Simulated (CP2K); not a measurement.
# A workflow on BSnGeH5F2 (SMILES F[B](F)[SnH2][GeH3]), part 2 of 2

CP2K 2026.2. Earlier steps stand in the parts before.

**3. The triplet: energy and gradient at GFN2-xTB (run 2)**

molecule.inp

```
&GLOBAL
    PROJECT_NAME molecule
    RUN_TYPE ENERGY_FORCE
    PRINT_LEVEL MEDIUM
&END

&FORCE_EVAL
    METHOD QUICKSTEP
    &DFT
        MULTIPLICITY 3
        SPIN_POLARIZED T
        &QS
            METHOD XTB
            EPS_DEFAULT 1.0E-10
            &XTB
                GFN_TYPE TBLITE
                &TBLITE
                    METHOD GFN2
                &END
                CHECK_ATOMIC_CHARGES F
            &END
        &END
        &POISSON
            PERIODIC NONE
            POISSON_SOLVER ANALYTIC
        &END
        # SCF settings
        &SCF
            SCF_GUESS ATOMIC
            EPS_SCF 1.0E-06
            MAX_SCF 150
            ADDED_MOS 4
            &DIAGONALIZATION
                ALGORITHM STANDARD
            &END
            &MIXING
                METHOD DIRECT_P_MIXING
                ALPHA 0.4
            &END
            &SMEAR ON
                METHOD FERMI_DIRAC
                ELECTRONIC_TEMPERATURE [K] 300
            &END
        &END
        &PRINT
            &MOMENTS
                PERIODIC F
                REFERENCE COM
                MAX_MOMENT 1
            &END
            &MO ON
                ENERGIES T
                OCCUPATION_NUMBERS T
                NDIGITS 6
                &EACH
                    QS_SCF 0
                &END
                ADD_LAST NUMERIC
            &END
            &HIRSHFELD OFF
            &END
        &END
    &END
    &SUBSYS
        # vacuum box
        &CELL
            ABC 11.9 11.8 13.6
            PERIODIC NONE
        &END
        &COORD
            SCALED T
            F    0.33656282   0.59963008   0.65985092
            B    0.44548685   0.59141932   0.64750702
            F    0.50287399   0.65986203   0.70422129
            Sn   0.52503601   0.47262051   0.53878011
            Ge   0.48999660   0.49780576   0.35410018
            H    0.48746038   0.34013797   0.56713283
            H    0.66343718   0.46767525   0.55843982
            H    0.36828828   0.49076127   0.32737327
            H    0.53080399   0.60913059   0.31524783
            H    0.54841164   0.40831822   0.29577871
        &END
    &END
    &PRINT
        &FORCES ON
        &END
    &END
&END
```

Run with:

```
$ OMP_NUM_THREADS=1 cp2k.psmp -i molecule.inp -o molecule.out
```

The program printed (excerpt; [...] marks lines left out):

```text
CP2K| version string:                                       CP2K version 2026.2
[...]
 GLOBAL| Method name                                                        CP2K
[...]
 GLOBAL| Run type                                                   ENERGY_FORCE
[...]
                             - Atoms:                                         10
[...]
                             - Spherical basis functions:                     35
[...]
 Number of electrons:                                                         16
[...]
  *** SCF run converged in    16 steps ***
[...]
  Fermi energy:                                                -0.30349711548447
[...]
 TB_DIPOLE| Moment [Debye]          0.64207334      -1.00932475      -1.69384488
 TB_DIPOLE| Derivative [a.u.]       0.00000000       0.00000000       0.00000000
[...]
 ENERGY| Total FORCE_EVAL ( QS ) energy [hartree]            -17.353643242070238
 FORCES| Atomic forces [hartree/bohr]
 FORCES|   Atom     x               y               z               |f|
 FORCES|      1  2.32720009E-04 -6.76177042E-05  1.01237403E-04   2.62639998E-04
 FORCES|      2 -3.78914854E-04 -8.59051964E-05 -9.36395204E-05   3.99655513E-04
 FORCES|      3  1.27583386E-04  1.22715415E-04 -2.17848602E-05   1.78356872E-04
 FORCES|      4  1.57484895E-05 -3.60346787E-05 -5.13841624E-05   6.47058355E-05
 FORCES|      5  2.73262148E-05  4.39526120E-06 -5.46942892E-05   6.12984960E-05
 FORCES|      6 -3.31635015E-05  2.23996587E-05  7.95911647E-05   8.90860036E-05
 FORCES|      7  1.30375739E-05  1.44843396E-05  7.55718508E-05   7.80440841E-05
 FORCES|      8 -7.54490772E-05  4.69758176E-06 -3.26929560E-05   8.23617623E-05
 FORCES|      9  5.25241158E-05 -1.61858506E-05  5.50992388E-05   7.78247430E-05
 FORCES|     10  1.85876426E-05  3.70511733E-05 -5.73038692E-05   7.07249837E-05
 FORCES| Sum    -3.16383746E-17  9.22588286E-17 -6.46048970E-17
 FORCES| Total atomic force                                       1.16989191E-16
[...]
```

It took 1.1 s on 1 thread of Intel Xeon 6975P-C (Granite Rapids), shared host; peak memory 0.19 GiB.

**4. The triplet: a geometry optimisation at GFN2-xTB (run 3)**

calc.inp

```
&GLOBAL
  PROJECT calc
  RUN_TYPE GEO_OPT
  PRINT_LEVEL LOW
&END GLOBAL

&FORCE_EVAL
  METHOD Quickstep
  &DFT
    CHARGE 0
    MULTIPLICITY 3
    UNRESTRICTED_KOHN_SHAM T
    ! Quickstep
    &QS
      METHOD XTB
      EPS_DEFAULT 1.0E-10
      &XTB
        GFN_TYPE TBLITE
        &TBLITE
          METHOD GFN2
        &END TBLITE
        CHECK_ATOMIC_CHARGES F
      &END XTB
    &END QS
    &POISSON
      PERIODIC NONE
      POISSON_SOLVER ANALYTIC
    &END POISSON
    ! self-consistent field
    &SCF
      SCF_GUESS ATOMIC
      EPS_SCF 1.0E-06
      MAX_SCF 150
      ADDED_MOS 4
      &DIAGONALIZATION
        ALGORITHM STANDARD
      &END DIAGONALIZATION
      &MIXING
        METHOD DIRECT_P_MIXING
        ALPHA 0.4
      &END MIXING
      &SMEAR ON
        METHOD FERMI_DIRAC
        ELECTRONIC_TEMPERATURE [K] 300
      &END SMEAR
    &END SCF
    ! extra output
    &PRINT
      &MOMENTS
        PERIODIC F
        REFERENCE COM
        MAX_MOMENT 1
      &END MOMENTS
      &MULLIKEN OFF
      &END MULLIKEN
      &HIRSHFELD OFF
      &END HIRSHFELD
    &END PRINT
  &END DFT
  &SUBSYS
    &CELL
      ABC [angstrom] 11.9 11.8 13.6
      PERIODIC NONE
    &END CELL
    &COORD
      SCALED T
      F    0.33656282   0.59963008   0.65985092
      B    0.44548685   0.59141932   0.64750702
      F    0.50287399   0.65986203   0.70422129
      Sn   0.52503601   0.47262051   0.53878011
      Ge   0.48999660   0.49780576   0.35410018
      H    0.48746038   0.34013797   0.56713283
      H    0.66343718   0.46767525   0.55843982
      H    0.36828828   0.49076127   0.32737327
      H    0.53080399   0.60913059   0.31524783
      H    0.54841164   0.40831822   0.29577871
    &END COORD
  &END SUBSYS
&END FORCE_EVAL

! ionic moves
&MOTION
  &GEO_OPT
    OPTIMIZER LBFGS
    MAX_ITER 100
    MAX_FORCE 4.5E-04
    RMS_FORCE 3.0E-04
  &END GEO_OPT
  &PRINT
    &TRAJECTORY
      &EACH
        GEO_OPT 1
      &END EACH
    &END TRAJECTORY
    &FORCES ON
      &EACH
        GEO_OPT 1
      &END EACH
    &END FORCES
    &RESTART OFF
    &END RESTART
    &RESTART_HISTORY OFF
    &END RESTART_HISTORY
  &END PRINT
&END MOTION
```

Run with:

```
$ OMP_NUM_THREADS=1 cp2k.psmp calc.inp > calc.out
```

The program printed (excerpt; [...] marks lines left out):

```text
CP2K| version string:                                       CP2K version 2026.2
[...]
 GLOBAL| Method name                                                        CP2K
[...]
 GLOBAL| Run type                                                        GEO_OPT
[...]
                             - Atoms:                                         10
[...]
                             - Spherical basis functions:                     35
[...]
 Number of electrons:                                                         16
[...]
  *** SCF run converged in    16 steps ***
[...]
 ENERGY| Total FORCE_EVAL ( QS ) energy [hartree]            -17.353643242070238
[...]
 OPT| Step number                                                              1
[...]
 OPT| Total energy [hartree]                                      -17.3536434847
[...]
 ***                    GEOMETRY OPTIMIZATION COMPLETED                      ***
[...]
  *** SCF run converged in     4 steps ***
[...]
  Fermi energy:                                                -0.30057897384135
[...]
 TB_DIPOLE| Moment [Debye]          0.63900828      -1.01001205      -1.69443469
 TB_DIPOLE| Derivative [a.u.]       0.00000000       0.00000000       0.00000000
 ENERGY| Total FORCE_EVAL ( QS ) energy [hartree]            -17.353643484745216
[...]
```

Wall time 1.2 s (1 thread of Intel Xeon 6975P-C (Granite Rapids), shared host); peak memory 0.19 GiB.

**5. Energy and gradient at GFN2-xTB (run 4)**

calc.inp

```
&GLOBAL
   PROJECT calc
   RUN_TYPE ENERGY_FORCE
   PRINT_LEVEL MEDIUM
&END

&FORCE_EVAL
   METHOD QS
   &DFT
      CHARGE 0
      MULTIPLICITY 1
      &QS
         METHOD XTB
         EPS_DEFAULT 1.0E-10
         &XTB
            GFN_TYPE TBLITE
            &TBLITE
               METHOD GFN2
            &END
            CHECK_ATOMIC_CHARGES F
         &END
      &END
      &POISSON
         PERIODIC NONE
         POISSON_SOLVER ANALYTIC
      &END
      &SCF
         SCF_GUESS ATOMIC
         EPS_SCF 1.0E-06
         MAX_SCF 150
         ADDED_MOS 2
         &DIAGONALIZATION
            ALGORITHM STANDARD
         &END
         &MIXING
            METHOD DIRECT_P_MIXING
            ALPHA 0.4
         &END
      &END
      &PRINT
         &MOMENTS
            PERIODIC F
            REFERENCE COM
            MAX_MOMENT 1
         &END
         &MO ON
            ENERGIES T
            OCCUPATION_NUMBERS T
            NDIGITS 6
            &EACH
               QS_SCF 0
            &END
            ADD_LAST NUMERIC
         &END
         &HIRSHFELD OFF
         &END
      &END
   &END
   &SUBSYS
      &CELL
         ABC [angstrom] 11.9 11.8 13.6
         PERIODIC NONE
      &END
      &COORD
         SCALED T
         F    0.33657050   0.59962021   0.65985956
         B    0.44545176   0.59140818   0.64750375
         F    0.50287437   0.65986555   0.70422235
         Sn   0.52502857   0.47261284   0.53877941
         Ge   0.48998992   0.49780097   0.35409926
         H    0.48744950   0.34013445   0.56714015
         H    0.66342950   0.46767114   0.55844684
         H    0.36827445   0.49075648   0.32737368
         H    0.53079908   0.60912428   0.31525360
         H    0.54840437   0.40831572   0.29577765
      &END
   &END
   &PRINT
      &FORCES ON
      &END
   &END
&END
```

Run with:

```
$ OMP_NUM_THREADS=1 cp2k.psmp -i calc.inp > calc.out 2>&1
```

The program printed (excerpt; [...] marks lines left out):

```text
CP2K| version string:                                       CP2K version 2026.2
[...]
 GLOBAL| Method name                                                        CP2K
[...]
 GLOBAL| Run type                                                   ENERGY_FORCE
[...]
                             - Atoms:                                         10
[...]
                             - Spherical basis functions:                     35
[...]
 Number of electrons:                                                         30
[...]
  *** SCF run converged in    32 steps ***
[...]
  Fermi energy:                                                -0.30347127529650
[...]
 TB_DIPOLE| Moment [Debye]          0.63900750      -1.01001074      -1.69443132
 TB_DIPOLE| Derivative [a.u.]       0.00000000       0.00000000       0.00000000
[...]
 ENERGY| Total FORCE_EVAL ( QS ) energy [hartree]            -17.353643484857823
 FORCES| Atomic forces [hartree/bohr]
 FORCES|   Atom     x               y               z               |f|
 FORCES|      1 -8.66752978E-05 -4.33096758E-05  1.42831223E-04   1.72595172E-04
 FORCES|      2  6.79293356E-05  2.16437141E-05 -1.02790412E-05   7.20312688E-05
 FORCES|      3  8.02130879E-06 -1.36231552E-05 -1.52418044E-04   1.53235739E-04
 FORCES|      4  1.00617643E-05 -2.38904736E-05 -4.00404912E-05   4.76994210E-05
 FORCES|      5  3.83930173E-06 -5.34477710E-06 -5.00534487E-05   5.04842016E-05
 FORCES|      6 -3.23968981E-05  1.65101220E-05  7.67910510E-05   8.49647494E-05
 FORCES|      7  8.35874187E-06  1.45738794E-05  7.44303456E-05   7.63029677E-05
 FORCES|      8 -5.27849972E-05  6.85303355E-06 -2.87783060E-05   6.05095934E-05
 FORCES|      9  5.39523272E-05 -6.32519895E-06  4.96117801E-05   7.35675912E-05
 FORCES|     10  1.96944136E-05  3.29125317E-05 -6.20950685E-05   7.29856301E-05
 FORCES| Sum    -3.94954523E-17  1.67102660E-17  1.76182853E-18
 FORCES| Total atomic force                                       4.29211810E-17
[...]
```

Wall time 1.1 s (1 thread of Intel Xeon 6975P-C (Granite Rapids), shared host); peak memory 0.19 GiB.

**6. What came out**

The summary covers parts 1 to 2.

| quantity | value |
| --- | --- |
| run 1, GFN2-xTB: total energy at the end | -17.35364 Eh |
| run 1, GFN2-xTB: dipole moment (from atomic charges alone) | 2.07 D |
| run 4, GFN2-xTB: HOMO energy | -11.36 eV |
| run 4, GFN2-xTB: LUMO energy | -7.36 eV |
| run 4, GFN2-xTB: HOMO–LUMO gap | 4.00 eV |
| run 4, GFN2-xTB: largest force on an atom | 0.009 eV/Å |
| triplet, run 2 | no result (the spin typed was ignored) |
| triplet, run 3 | no result (the spin typed was ignored) |

In words: The dipole (run 1, GFN2-xTB) comes from point charges on the atoms alone, without atomic dipoles, so it is partial. The optimisation (run 1, GFN2-xTB) took 35 steps and changed the energy by -0.607 eV. The dipole (run 4, GFN2-xTB) comes from point charges on the atoms alone, without atomic dipoles, so it is partial. 2 of the 4 runs ended normally but are set aside, since settings or state are in doubt.
